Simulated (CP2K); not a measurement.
**AlNH2Cl2 (SMILES [NH2][Al]([Cl])[Cl]) at MNDOD**

What is the energy change on altering one bond length of AlNH2Cl2 at MNDOD? 

Program for the calculation: CP2K 2026.2.

1 further run of the same task is left out (it didn't finish).

### 1 The molecule

The species is AlNH2Cl2 (6 atoms), meant as a singlet with charge 0. SMILES: `[NH2][Al]([Cl])[Cl]`. The shape is that of a PBE0-D4/def2-TZVP optimisation.

Bond lengths: N1–Al2 1.747 Å, Al2–Cl3 2.082 Å, Al2–Cl4 2.082 Å, N1–H5 1.006 Å, N1–H6 1.006 Å. Angles: N1–Al2–Cl3 120.1°, N1–Al2–Cl4 120.1°, Cl3–Al2–Cl4 119.9°, Al2–N1–H5 124.4°, Al2–N1–H6 124.4°, H5–N1–H6 111.2°.

### 2 A single-point energy at MNDOD

molecule.inp reads:

```
&GLOBAL
 PROJECT_NAME molecule
 RUN_TYPE ENERGY
 PRINT_LEVEL MEDIUM
&END GLOBAL

&FORCE_EVAL
 METHOD QS
 &DFT
  CHARGE 0
  MULTIPLICITY 1
  # Quickstep
  &QS
   METHOD MNDOD
   EPS_DEFAULT 1.0E-10
   &SE
    &COULOMB
     CUTOFF [angstrom] 50
     RC_RANGE [angstrom] 0
    &END COULOMB
    &EXCHANGE
     CUTOFF [angstrom] 50
     RC_RANGE [angstrom] 0
    &END EXCHANGE
   &END SE
  &END QS
  # no periodic images
  &POISSON
   PERIODIC NONE
   POISSON_SOLVER ANALYTIC
  &END POISSON
  # self-consistent field
  &SCF
   SCF_GUESS ATOMIC
   EPS_SCF 1.0E-06
   MAX_SCF 40
   &OT ON
    MINIMIZER DIIS
    PRECONDITIONER FULL_ALL
   &END OT
   &OUTER_SCF
    EPS_SCF 1.0E-06
    MAX_SCF 8
   &END OUTER_SCF
  &END SCF
  # extra output
  &PRINT
   &MOMENTS
    PERIODIC F
    REFERENCE COM
    MAX_MOMENT 1
   &END MOMENTS
   &MO_CUBES
    NLUMO 1
    NHOMO -1
    WRITE_CUBE F
   &END MO_CUBES
   &HIRSHFELD OFF
   &END HIRSHFELD
  &END PRINT
 &END DFT
 # structure
 &SUBSYS
  &CELL
   ABC [angstrom] 14.6 15.7 14.4
   PERIODIC NONE
  &END CELL
  &COORD
   N     -0.150800     1.005400    -0.089000
   Al     0.116500    -0.715300     0.048700
   Cl     1.566400    -1.444300     1.352800
   Cl    -1.014300    -2.040600    -1.091200
   H      0.356900     1.702800     0.429400
   H     -0.832500     1.427900    -0.697000
  &END COORD
  &TOPOLOGY
   &CENTER_COORDINATES
   &END CENTER_COORDINATES
  &END TOPOLOGY
 &END SUBSYS
&END FORCE_EVAL
```

Launch:

```
$ OMP_NUM_THREADS=1 cp2k.psmp -i molecule.inp -o molecule.out
```

Standard output (excerpt; [...] marks lines left out):

```text
CP2K| version string:                                       CP2K version 2026.2
[...]
 GLOBAL| Method name                                                        CP2K
[...]
 GLOBAL| Run type                                                         ENERGY
[...]
                             - Atoms:                                          6
[...]
                             - Spherical basis functions:                     33
[...]
 Number of electrons:                                                         24
[...]
     1 OT DIIS     0.15E+00    0.0     0.30597793       -26.2546123377 -2.63E+01
[...]
     6 OT DIIS     0.15E+00    0.0     0.00000022       -30.0963771696 -1.23E-10
  *** SCF run converged in     6 steps ***
  Core-core repulsion energy [eV]:                           1088.56616750756029
  Core Hamiltonian energy [eV]:                             -1363.35171337381348
  Two-electron integral energy [eV]:                        -1088.35705197612378
  Electronic energy [eV]:                                   -1907.53023936187515
  Total energy [eV]:                                         -818.96407185431497
  Atomic reference energy [eV]:                               813.81564502843878
  Heat of formation [kcal/mol]:                              -118.72555248375409
[...]
 SE_DIPOLE| Moment [Debye]          0.30764461      -1.98154168       0.15807740
 SE_DIPOLE| Derivative [a.u.]       0.00000000       0.00000000       0.00000000
 *** WARNING in qs_scf_post_se.F:140 :: Printing of MO cube files not ***
 *** implemented for Semi-Empirical method.                           ***
 ENERGY| Total FORCE_EVAL ( QS ) energy [hartree]            -30.096377169623228
[...]
```

It took 2.2 s on 1 thread of Intel Xeon Platinum 8375C at 2.90GHz (Ice Lake), shared host; peak memory 0.18 GiB.

### 3 The distorted shape at the same level

molecule.inp reads:

```
&FORCE_EVAL
  METHOD QS
  &DFT
    &QS
      METHOD MNDOD
      EPS_DEFAULT 1.0E-10
      &SE
        &COULOMB
          CUTOFF [angstrom] 50
          RC_RANGE [angstrom] 0
        &END COULOMB
        &EXCHANGE
          CUTOFF [angstrom] 50
          RC_RANGE [angstrom] 0
        &END EXCHANGE
      &END SE
    &END QS
    # cluster boundary conditions
    &POISSON
      PERIODIC NONE
      POISSON_SOLVER ANALYTIC
    &END POISSON
    # self-consistent field
    &SCF
      SCF_GUESS ATOMIC
      EPS_SCF 1.0E-06
      MAX_SCF 40
      &OT
        MINIMIZER DIIS
        PRECONDITIONER FULL_ALL
      &END OT
      &OUTER_SCF
        EPS_SCF 1.0E-06
        MAX_SCF 8
      &END OUTER_SCF
    &END SCF
    &PRINT
      &MOMENTS
        PERIODIC F
        REFERENCE COM
        MAX_MOMENT 1
      &END MOMENTS
      &MO_CUBES
        NLUMO 1
        NHOMO -1
        WRITE_CUBE F
      &END MO_CUBES
      &HIRSHFELD OFF
      &END HIRSHFELD
    &END PRINT
  &END DFT
  # structure
  &SUBSYS
    # vacuum box
    &CELL
      ABC 14.6 15.6 14.4
      PERIODIC NONE
    &END CELL
    &COORD
      N     -0.124071     0.833333    -0.075230
      Al     0.116500    -0.715300     0.048700
      Cl     1.566400    -1.444300     1.352800
      Cl    -1.014300    -2.040600    -1.091200
      H      0.383629     1.530733     0.443170
      H     -0.805771     1.255833    -0.683230
    &END COORD
    &TOPOLOGY
      &CENTER_COORDINATES
      &END CENTER_COORDINATES
    &END TOPOLOGY
  &END SUBSYS
&END FORCE_EVAL

&GLOBAL
  PROJECT_NAME molecule
  RUN_TYPE ENERGY
  PRINT_LEVEL MEDIUM
&END GLOBAL
```

Launch:

```
$ OMP_NUM_THREADS=1 cp2k.psmp -i molecule.inp > molecule.out 2>&1
```

Standard output (excerpt; [...] marks lines left out):

```text
CP2K| version string:                                       CP2K version 2026.2
[...]
 GLOBAL| Method name                                                        CP2K
[...]
 GLOBAL| Run type                                                         ENERGY
[...]
                             - Atoms:                                          6
[...]
                             - Spherical basis functions:                     33
[...]
 Number of electrons:                                                         24
[...]
     1 OT DIIS     0.15E+00    0.0     0.31176964       -26.0971764330 -2.61E+01
[...]
     5 OT DIIS     0.15E+00    0.0     0.00000064       -30.0689025992 -4.14E-10
  *** SCF run converged in     5 steps ***
  Core-core repulsion energy [eV]:                           1116.08738464364501
  Core Hamiltonian energy [eV]:                             -1365.89111032928577
  Two-electron integral energy [eV]:                        -1136.82545017100597
  Electronic energy [eV]:                                   -1934.30383541478886
  Total energy [eV]:                                         -818.21645077114363
  Atomic reference energy [eV]:                               813.81564502843878
  Heat of formation [kcal/mol]:                              -101.48499936918081
[...]
 SE_DIPOLE| Moment [Debye]          0.42954841      -2.76634969       0.22086429
 SE_DIPOLE| Derivative [a.u.]       0.00000000       0.00000000       0.00000000
 *** WARNING in qs_scf_post_se.F:140 :: Printing of MO cube files not ***
 *** implemented for Semi-Empirical method.                           ***
 ENERGY| Total FORCE_EVAL ( QS ) energy [hartree]            -30.068902599159912
[...]
```

It took 1.8 s on 1 thread of Intel Xeon Platinum 8375C at 2.90GHz (Ice Lake), shared host; peak memory 0.18 GiB.

### 4 Outcome

Level: MNDOD.

| quantity | value |
| --- | --- |
| first shape: total energy | -30.09638 Eh |
| first shape: dipole moment | 2.01 D |
| first shape: heat of formation | -118.7 kcal/mol |
| distorted shape: total energy | -30.06890 Eh |
| distorted shape: dipole moment | 2.81 D |
| distorted shape: heat of formation | -101.5 kcal/mol |
| energy change with the N1–Al2 bond shortened from 1.747 to 1.572 Å | 0.748 eV |

In words: With the N1–Al2 bond shortened from 1.747 to 1.572 Å the energy rises by 0.75 eV (72.1 kJ/mol). The first shape isn't relaxed at this level, so the change isn't measured from a minimum.
